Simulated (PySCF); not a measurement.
**CHBrF2 (bromodifluoromethane) at 6 levels**

Wanted: a comparison of 6 runs (BHLYP/aug-cc-pVDZ, BLYP/aug-cc-pVDZ, CAM-B3LYP/aug-cc-pVDZ, M06-L/aug-cc-pVDZ, SVWN5/aug-cc-pVDZ, revPBE/aug-cc-pVDZ) of CHBrF2 (bromodifluoromethane). 

The results are computed with PySCF 2.14.0.

### Step 1. The system as given

CHBrF2 has 5 atoms, charge 0, and is taken as a singlet. As SMILES, `FC(F)Br`. The C2–F3 distance was set to 1.998 Å, away from the relaxed value. At this shape a bond of the SMILES string is far longer than usual.

Bond lengths: F1–C2 1.332 Å, C2–Br4 1.938 Å, C2–H5 1.090 Å. Angles: F1–C2–Br4 109.7°, F1–C2–H5 110.3°, Br4–C2–H5 108.2°. A long bond or contact: C2–F3 1.998 Å.

### Step 2. The energy at BHLYP/aug-cc-pVDZ (run 1)

The input, job.py:

```python
from pyscf import gto, dft

mol = gto.M(
    atom=[
    ('F', (-0.108716, -0.237314, 1.663856)),
    ('C', (-0.141296, 0.405766, 0.497696)),
    ('F', (0.707870, -0.753840, -0.890480)),
    ('Br', (-1.978426, 0.776286, 0.006046)),
    ('H', (0.388344, 1.355236, 0.573786)),
],
    max_memory=1860,
    basis='aug-cc-pvdz',
    verbose=3,
    spin=0,
)

mf = dft.RKS(mol, xc='bhandhlyp')
mf.conv_tol = 1e-10
mf.grids.level = 5
mf.kernel()
if not mf.converged:
    mf = mf.newton().run(mf.mo_coeff, mf.mo_occ)

e_final = mf.e_tot
print('Final energy', e_final)
```

Started as:

```
$ OMP_NUM_THREADS=1 python job.py
```

What it wrote:

```text
converged SCF energy = -2812.32669820062
Final energy -2812.326698200625
```

Run time: 26 s. Hardware: 1 thread of Arm Neoverse V1, shared host; peak memory 0.62 GiB.

### Step 3. A single-point energy at BLYP/aug-cc-pVDZ (run 2)

The input, run.py:

```python
from pyscf import gto, dft

mol = gto.Mole()
mol.atom = [
    ('F', (-0.108716, -0.237314, 1.663856)),
    ('C', (-0.141296, 0.405766, 0.497696)),
    ('F', (0.707870, -0.753840, -0.890480)),
    ('Br', (-1.978426, 0.776286, 0.006046)),
    ('H', (0.388344, 1.355236, 0.573786)),
]
mol.spin = 0
mol.basis = 'aug-cc-pvdz'
mol.verbose = 4
mol.max_memory = 1860
mol.charge = 0
mol.build()

calc0 = dft.RKS(mol, xc='blyp')
calc0.grids.level = 5
calc0.conv_tol = 1e-10
calc0.kernel()
if not calc0.converged:
    calc0 = calc0.newton().run(calc0.mo_coeff, calc0.mo_occ)

e_tot = calc0.e_tot
print(f'total energy: {e_tot:.8f} hartree')
```

Started as:

```
$ OMP_NUM_THREADS=1 python run.py
```

What it wrote:

```text
PySCF version 2.14.0

[INPUT] num. atoms = 5
[INPUT] num. electrons = 60
[INPUT] charge = 0
[INPUT] spin (= nelec alpha-beta = 2S) = 0
[INPUT] symmetry False subgroup None
[INPUT] Mole.unit = angstrom
[INPUT] Symbol           X                Y                Z      unit          X                Y                Z       unit  Magmom
[INPUT]  1 F     -0.108716000000  -0.237314000000   1.663856000000 AA   -0.205443465358  -0.448458465525   3.144232150714 Bohr   0.0
[INPUT]  2 C     -0.141296000000   0.405766000000   0.497696000000 AA   -0.267010742497   0.766786610660   0.940509133292 Bohr   0.0
[INPUT]  3 F      0.707870000000  -0.753840000000  -0.890480000000 AA    1.337680431796  -1.424551141742  -1.682763319403 Bohr   0.0
[INPUT]  4 Br    -1.978426000000   0.776286000000   0.006046000000 AA   -3.738683297719   1.466967934334   0.011425284149 Bohr   0.0
[INPUT]  5 H      0.388344000000   1.355236000000   0.573786000000 AA    0.733863802118   2.561024874151   1.084298394110 Bohr   0.0

[... 70 lines left out ...]
converged SCF energy = -2812.47042934157
total energy: -2812.47042934 hartree
```

Run time: 28 s. Hardware: 1 thread of Arm Neoverse V1, shared host; peak memory 0.62 GiB.

### Step 4. A single-point energy at CAM-B3LYP/aug-cc-pVDZ (run 3)

The input, run.py:

```python
from pyscf import gto, dft

system = gto.M(
    atom=[
    ('F', (-0.108716, -0.237314, 1.663856)),
    ('C', (-0.141296, 0.405766, 0.497696)),
    ('F', (0.707870, -0.753840, -0.890480)),
    ('Br', (-1.978426, 0.776286, 0.006046)),
    ('H', (0.388344, 1.355236, 0.573786)),
],
    verbose=4,
    basis='aug-cc-pvdz',
    max_memory=1860,
)

ks = dft.RKS(system, xc='cam-b3lyp')
ks.conv_tol = 1e-10
ks.grids.level = 5
ks.kernel()
if not ks.converged:
    ks = ks.newton().run(ks.mo_coeff, ks.mo_occ)

e_tot = ks.e_tot
print('Final energy', e_tot)
```

Started as:

```
$ OMP_NUM_THREADS=1 python run.py
```

What it wrote:

```text
PySCF version 2.14.0

[INPUT] num. atoms = 5
[INPUT] num. electrons = 60
[INPUT] charge = 0
[INPUT] spin (= nelec alpha-beta = 2S) = 0
[INPUT] symmetry False subgroup None
[INPUT] Mole.unit = angstrom
[INPUT] Symbol           X                Y                Z      unit          X                Y                Z       unit  Magmom
[INPUT]  1 F     -0.108716000000  -0.237314000000   1.663856000000 AA   -0.205443465358  -0.448458465525   3.144232150714 Bohr   0.0
[INPUT]  2 C     -0.141296000000   0.405766000000   0.497696000000 AA   -0.267010742497   0.766786610660   0.940509133292 Bohr   0.0
[INPUT]  3 F      0.707870000000  -0.753840000000  -0.890480000000 AA    1.337680431796  -1.424551141742  -1.682763319403 Bohr   0.0
[INPUT]  4 Br    -1.978426000000   0.776286000000   0.006046000000 AA   -3.738683297719   1.466967934334   0.011425284149 Bohr   0.0
[INPUT]  5 H      0.388344000000   1.355236000000   0.573786000000 AA    0.733863802118   2.561024874151   1.084298394110 Bohr   0.0

[... 66 lines left out ...]
converged SCF energy = -2812.50639269803
Final energy -2812.506392698027
```

Wall time 50 s (1 thread of Arm Neoverse V1, shared host); peak memory 0.62 GiB.

Runs 4 to 5 aren't shown in full; the table further down has their settings and results.

### Step 5. A single-point energy at revPBE/aug-cc-pVDZ (run 6)

The input, job.py:

```python
from pyscf import gto, dft

mol = gto.M(
    atom=[
    ('F', (-0.108716, -0.237314, 1.663856)),
    ('C', (-0.141296, 0.405766, 0.497696)),
    ('F', (0.707870, -0.753840, -0.890480)),
    ('Br', (-1.978426, 0.776286, 0.006046)),
    ('H', (0.388344, 1.355236, 0.573786)),
],
    verbose=3,
    max_memory=1860,
    spin=0,
    basis='aug-cc-pvdz',
)

myscf = dft.RKS(mol, xc='revpbe')
myscf.conv_tol = 1e-10
myscf.grids.level = 5
myscf.kernel()
if not myscf.converged:
    myscf = myscf.newton().run(myscf.mo_coeff, myscf.mo_occ)

e_final = myscf.e_tot
print('E(%s) = %.9f' % ('REVPBE', e_final))
```

Started as:

```
$ OMP_NUM_THREADS=1 python job.py
```

What it wrote:

```text
converged SCF energy = -2812.1759141602
E(REVPBE) = -2812.175914160
```

It took 28 s on 1 thread of Arm Neoverse V1, shared host; peak memory 0.62 GiB.

### Step 6. All runs side by side

```
run                  level   energy (Eh)  dipole moment (D)  HOMO energy (eV)  LUMO energy (eV)  wall time
  1      BHLYP/aug-cc-pVDZ  -2812.326698               4.07            -10.75             -2.70       26 s
  2       BLYP/aug-cc-pVDZ  -2812.470429               3.74             -7.73             -4.60       28 s
  3  CAM-B3LYP/aug-cc-pVDZ  -2812.506393               3.93            -10.88             -2.65       50 s
  4      M06-L/aug-cc-pVDZ  -2812.324228               3.68             -8.16             -4.52       54 s
  5      SVWN5/aug-cc-pVDZ  -2807.295047               3.75             -7.98             -4.90       18 s
  6     revPBE/aug-cc-pVDZ  -2812.175914               3.67             -7.73             -4.61       28 s
```

### Step 7. What came out

| quantity | value |
| --- | --- |
| run 6: total energy | -2812.17591 Eh |
| run 6: dipole moment | 3.67 D |
| run 6: HOMO energy | -7.73 eV |
| run 6: LUMO energy | -4.61 eV |
| run 6: HOMO–LUMO gap | 3.12 eV |

In words: The dipole moment (its size) runs from 3.67 D (revPBE/aug-cc-pVDZ) to 4.07 D (BHLYP/aug-cc-pVDZ). The HOMO–LUMO gap runs from 3.07 eV (SVWN5/aug-cc-pVDZ) to 8.23 eV (CAM-B3LYP/aug-cc-pVDZ). Totals of different functionals can't be ranked against each other. All runs together took 3.4 min, the longest 54 s.
